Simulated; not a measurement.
# YIn3: the cost of one run

Program: an electronic-structure code. Level of theory: DFT PBE, scalar-relativistic, plane waves, PAW. These are calculated values, not measurements.

### Step 1. Starting point

It takes space group Pm-3m (No. 221, cubic). Conventional cell: a = 4.255 Å, b = 4.255 Å, c = 4.255 Å, α = 90.00°, β = 90.00°, γ = 90.00°. Y (site symmetry m-3m) has 12 Ga at 3.01 Å as nearest neighbours. Ga (site symmetry 4/mmm) is surrounded by 4 Y at 3.01 Å and 8 Ga at 3.01 Å.

Coordinates:

```
Y Ga
1.0
     4.25506    0.00000    0.00000
     0.00000    4.25506    0.00000
     0.00000    0.00000    4.25506
Y Ga
1 3
Direct
  0.00000 0.00000 0.00000
  0.00000 0.50000 0.50000
  0.50000 0.00000 0.50000
  0.50000 0.50000 0.00000
```

The structure comes from the Materials Project (structure only).

### Step 2. One element swapped, cell strained: Ga → In, first probe

What differs from the listed cell: In takes all sites of Ga, and lengths are scaled by 1.065 as a first guess of the size; strain xx, yy, zz, yz, xz, xy = -0.5, -0.5, -0.5, +0.0, +0.0, +0.0 %.

File input.yaml:

```yaml
crystal:
  lattice:
    - [4.5094075805, 0.0, 0.0]
    - [0.0, 4.5094075805, 0.0]
    - [0.0, 0.0, 4.5094075805]
  atoms:
    - { symbol: "Y", position: [0.0, 0.0, 0.0] }
    - { symbol: In, position: [0.0, 0.5, 0.5] }
    - { symbol: In, position: [0.5, 0.0, 0.5] }
    - { symbol: In, position: [0.5, 0.5, 0.0] }
basis:
  ecutwfc: 420
kpoints:
  mp_grid: { grid: [4, 4, 4] }
hamiltonian:
  xc: pbe
scf:
  occupations: { method: gaussian, width: 0.1 }
output:
  forces: true
  stress: true
  eigenvalues: true
```

Command:

```bash
$ dft run input.yaml --threads 1 --pin off --max-ram 1331MiB --backend cpu --events-out ev --progress --plain --runs-dir out
```

What time and memory should one allow on 1 thread of an x86-64 CPU, shared host?

About 1.1 s, with a peak of 0.36 GiB.
